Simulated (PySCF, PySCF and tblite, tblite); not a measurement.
# C6H7NO2: a path driven as a shift of bonds, and NMR exchange

Aim: the barrier and rate of a shift of bonds in C6H7NO2 (`CC(=O)/C(C#N)=C(/C)O`), and what it does to NMR lines.

Computed with tblite 0.8.0 (tight binding) and PySCF 2.14.0 (DFT, with response routines of our own); each step states its level. Atoms count from 0 throughout.

### 1 The starting structure

16 atoms, charge 0, multiplicity 1; geometry from: force field or distance geometry start.

Bonds of the start (Å): C0–C1 1.48, C0–H10 1.11, C0–H11 1.12, C0–H9 1.10, C1–C3 1.47, C1–O2 1.28, C3–C4 1.43, C3–C6 1.32, C4–N5 1.16, C6–C7 1.50, C6–O8 1.40, C7–H12 1.12, C7–H13 1.10, C7–H14 1.11, O8–H15 0.99.

### 2 GFN2-xTB relaxation, start minimum

The job: settings as JSON, then the geometry in Å.

```
{"job": {"xc": "GFN2-xTB", "basis": "xTB", "kind": "relax"}, "charge": 0, "multiplicity": 1}
C     -2.494700     0.497100     0.369200
C     -1.335300    -0.342300    -0.001800
O     -1.514700    -1.556000    -0.350800
C      0.033800     0.178100     0.049100
C      0.333100     1.517600     0.463100
N      0.571700     2.608800     0.791700
C      1.025000    -0.623100    -0.277400
C      2.440700    -0.132300    -0.232200
O      0.855200    -1.954000    -0.673400
H     -3.377800     0.296100    -0.260900
H     -2.145200     1.553900     0.323100
H     -2.699700     0.291200     1.448800
H      2.970100    -0.860400     0.426300
H      2.850500    -0.075500    -1.249900
H      2.456500     0.839700     0.306800
H      0.023000    -2.230100    -1.143300
```

The run is started by

```
> OMP_NUM_THREADS=1 python ens_run.py task.json out
```

The driver reads the study from task.json and runs its stages one after another.

What it wrote:

```text
step      E/eV     max force
  0    -745.37590    4.321
  1    -745.56129    5.525
  2    -745.73532    4.192
  3    -745.84726    2.734
  4    -745.97255    0.931
  5    -746.06307    0.922
  6    -746.12767    0.936
  7    -746.16724    0.525
  8    -746.19714    0.361
  9    -746.21859    0.388
 10    -746.23011    0.260
 11    -746.23923    0.273
 12    -746.24742    0.235
 13    -746.25420    0.208
 14    -746.25842    0.148
 15    -746.26120    0.134
 16    -746.26370    0.134
 17    -746.26643    0.158
 18    -746.26914    0.136
 19    -746.27134    0.116
 20    -746.27286    0.105
 21    -746.27396    0.091
 22    -746.27495    0.084
 23    -746.27592    0.088
 24    -746.27679    0.071
 25    -746.27748    0.073
 26    -746.27797    0.069
 27    -746.27833    0.047
 28    -746.27865    0.043
 29    -746.27901    0.052
 30    -746.27934    0.057
 31    -746.27959    0.037
 32    -746.27976    0.032
 33    -746.27993    0.038
 34    -746.28012    0.039
 35    -746.28030    0.030
 36    -746.28044    0.028
 37    -746.28056    0.025
 38    -746.28067    0.033
 39    -746.28080    0.031
 40    -746.28094    0.028
 41    -746.28114    0.034
 42    -746.28143    0.057
 43    -746.28184    0.068
 44    -746.28227    0.060
 45    -746.28269    0.049
 46    -746.28309    0.053
 47    -746.28357    0.063
 48    -746.28412    0.057
 49    -746.28462    0.071
 50    -746.28509    0.068
 51    -746.28569    0.080
 52    -746.28648    0.094
 53    -746.28712    0.079
 54    -746.28751    0.118
 55    -746.28816    0.053
 56    -746.28852    0.048
 57    -746.28931    0.072
 58    -746.29017    0.085
 59    -746.29100    0.091
 60    -746.29191    0.074
 61    -746.29259    0.108
 62    -746.29368    0.080
 63    -746.29445    0.112
 64    -746.29452    0.292
 65    -746.29499    0.078
 66    -746.29511    0.079
 67    -746.29533    0.036
 68    -746.29561    0.033
 69    -746.29576    0.035
 70    -746.29585    0.026
 71    -746.29594    0.030
 72    -746.29606    0.033
 73    -746.29618    0.035
 74    -746.29630    0.031
 75    -746.29642    0.024
 76    -746.29651    0.025
 77    -746.29657    0.023
 78    -746.29661    0.018
 79    -746.29666    0.016
 80    -746.29670    0.013
 81    -746.29673    0.013
 82    -746.29676    0.017
 83    -746.29679    0.018
 84    -746.29685    0.018
 85    -746.29691    0.017
 86    -746.29696    0.020
 87    -746.29701    0.020
 88    -746.29706    0.019
 89    -746.29712    0.018
 90    -746.29718    0.019
 91    -746.29723    0.017
 92    -746.29728    0.020
 93    -746.29734    0.022
 94    -746.29741    0.019
 95    -746.29748    0.023
 96    -746.29754    0.022
 97    -746.29761    0.019
 98    -746.29767    0.014
 99    -746.29771    0.011
100    -746.29772    0.010
101    -746.29773    0.007
102    -746.29774    0.006
103    -746.29774    0.005
104    -746.29775    0.005
105    -746.29775    0.006
106    -746.29776    0.006
107    -746.29777    0.006
108    -746.29778    0.006
109    -746.29779    0.007
110    -746.29779    0.006
111    -746.29780    0.005
112    -746.29780    0.004
113    -746.29780    0.004
114    -746.29780    0.003
115    -746.29781    0.003
116    -746.20793    1.338
117    -746.26217    1.176
118    -746.24058    3.249
119    -746.29380    0.303
120    -746.29574    0.138
121    -746.29720    0.061
122    -746.29742    0.047
123    -746.29760    0.042
124    -746.29767    0.031
125    -746.29773    0.017
126    -746.29777    0.012
127    -746.29778    0.011
128    -746.29779    0.009
129    -746.29781    0.010
130    -746.29782    0.010
131    -746.29783    0.009
132    -746.29784    0.008
133    -746.29785    0.008
134    -746.29786    0.008
135    -746.29786    0.005
136    -746.29787    0.006
137    -746.29787    0.004
138    -746.29787    0.003
139    -746.29787    0.002
```

The energy fell by 0.922 eV, and the atoms moved 0.32 Å (root mean square).

### 3 Relaxed scan, to the middle

The job: settings as JSON, then the geometry in Å.

```
{"job": {"xc": "GFN2-xTB", "basis": "xTB", "coordinate": [["d", [15, 8], 1], ["d", [15, 2], -1]], "kind": "drive"}, "charge": 0, "multiplicity": 1}
C     -2.460699     0.530214     0.355269
C     -1.353407    -0.374419    -0.095209
O     -1.572978    -1.487488    -0.569255
C      0.007361     0.128661     0.054649
C      0.203077     1.409161     0.603227
N      0.341379     2.456659     1.051857
C      1.082110    -0.640189    -0.336256
C      2.494851    -0.184044    -0.195812
O      0.929621    -1.835867    -0.853254
H     -3.421395     0.046431     0.198849
H     -2.422615     1.465469    -0.201270
H     -2.334968     0.771926     1.409547
H      2.981398    -0.766440     0.586679
H      3.030154    -0.376868    -1.123662
H      2.547496     0.870177     0.058213
H     -0.054407    -2.041077    -0.890803
```

What it wrote:

```text
point  coordinate     E/eV
  0     -0.492     -746.28192
  1     -0.337     -746.24047
  2     -0.174     -746.18915
  3     -0.002     -746.16159
```

The highest point is number 3, 2.8 kcal/mol above the first.

### 4 Relaxed scan, from the middle, back

The job: settings as JSON, then the geometry in Å.

```
{"job": {"xc": "GFN2-xTB", "basis": "xTB", "coordinate": [["d", [15, 8], 1], ["d", [15, 2], -1]], "kind": "drive"}, "charge": 0, "multiplicity": 1}
C     -2.450520     0.486800     0.330691
C     -1.288987    -0.351788    -0.088958
O     -1.485748    -1.502162    -0.580630
C      0.025091     0.153047     0.065606
C      0.224486     1.432287     0.610655
N      0.363840     2.481166     1.056278
C      1.105082    -0.658038    -0.346735
C      2.516429    -0.188686    -0.201757
O      0.888046    -1.807706    -0.839382
H     -3.381079    -0.043756     0.149754
H     -2.443835     1.423153    -0.225590
H     -2.360671     0.734693     1.387449
H      2.999037    -0.761175     0.590827
H      3.061361    -0.387463    -1.122834
H      2.562788     0.868087     0.044367
H     -0.342280    -1.907977    -0.817547
```

What it wrote:

```text
point  coordinate     E/eV
  0     -0.090     -746.17053
  1     -0.175     -746.18977
  2     -0.258     -746.21452
  3     -0.338     -746.24064
  4     -0.415     -746.26392
  5     -0.491     -746.28190
  6     -0.567     -746.29313
  7     -0.642     -746.29758
```

### 5 Relaxed scan, from the middle, on

job is that of step 4.

What it wrote:

```text
point  coordinate     E/eV
  0      0.084     -746.16486
  1      0.170     -746.17882
  2      0.253     -746.19951
  3      0.334     -746.22270
  4      0.413     -746.24374
  5      0.489     -746.25957
  6      0.566     -746.26975
  7      0.640     -746.27179
```

### 6 Nudged elastic band, leg 1

The job: settings as JSON, then the geometry in Å.

```
{"job": {"xc": "GFN2-xTB", "basis": "xTB", "kind": "neb"}, "charge": 0, "multiplicity": 1}
C     -2.465444     0.522949     0.341880
C     -1.353219    -0.380620    -0.098217
O     -1.567188    -1.497690    -0.565574
C      0.005112     0.128553     0.052252
C      0.195892     1.412630     0.594398
N      0.331493     2.463062     1.036992
C      1.083458    -0.637929    -0.333791
C      2.493915    -0.174357    -0.194311
O      0.936499    -1.836999    -0.844266
H     -3.423938     0.037146     0.178553
H     -2.424432     1.457333    -0.215798
H     -2.348493     0.766229     1.396827
H      2.975347    -0.733246     0.608351
H      3.037653    -0.390601    -1.111968
H      2.541228     0.886385     0.032383
H     -0.046814    -2.046664    -0.880783
```

What it wrote:

```text
image   E - E0 / eV
  0       0.0000
  1       0.1363
  2       0.0305
  3       0.0180
  4       0.0062
  5       0.0017
  6       0.0011
```

The highest point is number 1, 3.1 kcal/mol above the first.

### 7 Saddle search, leg 1

The job: settings as JSON, then the geometry in Å.

```
{"job": {"xc": "GFN2-xTB", "basis": "xTB", "kind": "saddle"}, "charge": 0, "multiplicity": 1}
C     -2.460916     0.480543     0.320183
C     -1.282568    -0.345136    -0.086745
O     -1.467548    -1.504125    -0.572317
C      0.027748     0.160393     0.065197
C      0.232785     1.440487     0.605595
N      0.384095     2.487157     1.052592
C      1.111386    -0.655472    -0.342228
C      2.518716    -0.178382    -0.201200
O      0.905525    -1.807775    -0.824862
H     -3.381816    -0.065798     0.133515
H     -2.471131     1.417971    -0.234830
H     -2.391630     0.735194     1.377059
H      2.999519    -0.745018     0.596306
H      3.062112    -0.390969    -1.120081
H      2.558013     0.880758     0.034304
H     -0.344289    -1.909828    -0.802488
```

What it wrote:

```text
step      E/eV     max force
  0    -746.16157   0.0625
  1    -746.16284   0.1489
  2    -746.16271   0.0418
  3    -746.16351   0.0471
  4    -746.16389   0.1222
  5    -746.16393   0.0068
  6    -746.16442   0.0158
  7    -746.16487   0.0353
  8    -746.16522   0.0678
  9    -746.16510   0.0102
 10    -746.16537   0.0112
 11    -746.16565   0.0086
 12    -746.16603   0.0177
 13    -746.16639   0.0281
 14    -746.16675   0.0231
 15    -746.16719   0.0453
 16    -746.16773   0.0242
 17    -746.16819   0.0698
 18    -746.16801   0.0100
 19    -746.16831   0.0219
 20    -746.16859   0.0278
 21    -746.16894   0.0153
 22    -746.16926   0.0424
 23    -746.16910   0.0060
 24    -746.16929   0.0136
 25    -746.16947   0.0187
 26    -746.16968   0.0094
 27    -746.16989   0.0260
 28    -746.16977   0.0054
 29    -746.16988   0.0088
 30    -746.16999   0.0109
 31    -746.17012   0.0051
 32    -746.17024   0.0166
 33    -746.17036   0.0206
 34    -746.17047   0.0164
 35    -746.17051   0.0465
 36    -746.17054   0.0052
 37    -746.17060   0.0104
 38    -746.17065   0.0142
 39    -746.17069   0.0141
 40    -746.17073   0.0202
 41    -746.17077   0.0063
 42    -746.17078   0.0071
 43    -746.17079   0.0045
lowest wavenumbers (cm-1): -1133.8 46.7 54.7 89.8 131.9 175.0
```

Point group C2v; 1 imaginary mode, 1134i cm⁻¹, carried by H15. Steps downhill from it reached both ends.

### 8 DFT refinement, start: PBE0-D3(BJ)/def2-SVP

The job: settings as JSON, then the geometry in Å.

```
{"job": {"xc": "PBE0", "basis": "def2-SVP", "kind": "refine"}, "charge": 0, "multiplicity": 1}
C     -2.460699     0.530214     0.355269
C     -1.353407    -0.374419    -0.095209
O     -1.572978    -1.487488    -0.569255
C      0.007361     0.128661     0.054649
C      0.203077     1.409161     0.603227
N      0.341379     2.456659     1.051857
C      1.082110    -0.640189    -0.336256
C      2.494851    -0.184044    -0.195812
O      0.929621    -1.835867    -0.853254
H     -3.421395     0.046431     0.198849
H     -2.422615     1.465469    -0.201270
H     -2.334968     0.771926     1.409547
H      2.981398    -0.766440     0.586679
H      3.030154    -0.376868    -1.123662
H      2.547496     0.870177     0.058213
H     -0.054407    -2.041077    -0.890803
```

What it wrote:

```text
step      E/eV     max force
  0    -11897.94392   1.7866
  1    -11898.01271   0.6300
  2    -11898.02313   0.2833
  3    -11898.01739   0.3870
  4    -11898.02585   0.0879
  5    -11898.02533   0.1326
  6    -11898.02604   0.0919
  7    -11898.02565   0.1162
  8    -11898.02640   0.0175
  9    -11898.02643   0.0181
 10    -11898.02647   0.0149
 11    -11898.02650   0.0095
```

It took 2.9 min on 1 thread of Arm Neoverse V2, shared host; peak memory 0.65 GiB.

The energy fell by 0.083 eV, and the atoms moved 0.10 Å (root mean square).

DFT refinement, saddle of leg 1: PBE0-D3(BJ)/def2-SVP:

The job: settings as JSON, then the geometry in Å.

```
{"job": {"xc": "PBE0", "basis": "def2-SVP", "kind": "refine"}, "charge": 0, "multiplicity": 1}
C     -2.455294     0.456250     0.370486
C     -1.287982    -0.339995    -0.114122
O     -1.487142    -1.449335    -0.694224
C      0.027094     0.143831     0.074873
C      0.258600     1.371337     0.716108
N      0.447872     2.374954     1.240260
C      1.102737    -0.641807    -0.399465
C      2.509124    -0.170841    -0.221323
O      0.883920    -1.748611    -0.977322
H     -3.379779    -0.066672     0.140265
H     -2.457488     1.437287    -0.102367
H     -2.376932     0.613507     1.445268
H      2.725359    -0.041730     0.838369
H      3.197501    -0.892856    -0.652759
H      2.640181     0.798413    -0.700408
H     -0.347768    -1.843731    -0.963639
```

What it wrote:

```text
step      E/eV     max force
  0    -11897.89899   1.8138
  1    -11897.96848   0.2590
  2    -11897.97002   0.1497
  3    -11897.97204   0.0917
  4    -11897.97265   0.0323
  5    -11897.97261   0.0261
  6    -11897.97268   0.0055
```

Run time: 1.7 min. Hardware: 1 thread of Arm Neoverse V2, shared host; peak memory 0.64 GiB.

Gain 0.074 eV; displacement 0.06 Å root mean square.

### 9 DFT refinement, end: PBE0-D3(BJ)/def2-SVP

The job: settings as JSON, then the geometry in Å.

```
{"job": {"xc": "PBE0", "basis": "def2-SVP", "kind": "refine"}, "charge": 0, "multiplicity": 1}
C     -2.432611     0.449021     0.391084
C     -1.260132    -0.327843    -0.106700
O     -1.540243    -1.461588    -0.700248
C      0.036007     0.112204     0.057526
C      0.287683     1.338427     0.698478
N      0.502636     2.339247     1.217693
C      1.153274    -0.684992    -0.430455
C      2.527315    -0.127900    -0.208410
O      0.968257    -1.761457    -0.995963
H     -3.342477     0.058842    -0.057062
H     -2.320768     1.506610     0.163785
H     -2.503526     0.349679     1.474192
H      2.699048     0.016022     0.857309
H      3.272762    -0.806750    -0.614538
H      2.612343     0.845891    -0.688455
H     -0.675171    -1.895318    -0.978043
```

What it wrote:

```text
step      E/eV     max force
  0    -11897.92769   1.8109
  1    -11897.99840   0.7391
  2    -11898.01077   0.2397
  3    -11898.00490   0.3478
  4    -11898.01268   0.2204
  5    -11898.01168   0.1667
  6    -11898.01360   0.2141
  7    -11898.01572   0.1034
  8    -11898.01482   0.1646
  9    -11898.01578   0.2117
 10    -11898.01628   0.1413
 11    -11898.01624   0.1430
 12    -11898.01714   0.0620
 13    -11898.01738   0.0646
 14    -11898.01765   0.0424
 15    -11898.01803   0.0433
 16    -11898.01836   0.0552
 17    -11898.01849   0.0494
 18    -11898.01868   0.0277
 19    -11898.01870   0.0166
 20    -11898.01874   0.0105
```

Run time: 5.2 min. Hardware: 1 thread of Arm Neoverse V2, shared host; peak memory 0.65 GiB.

Gain 0.091 eV; displacement 0.22 Å root mean square.

[end of part 1 of 3]
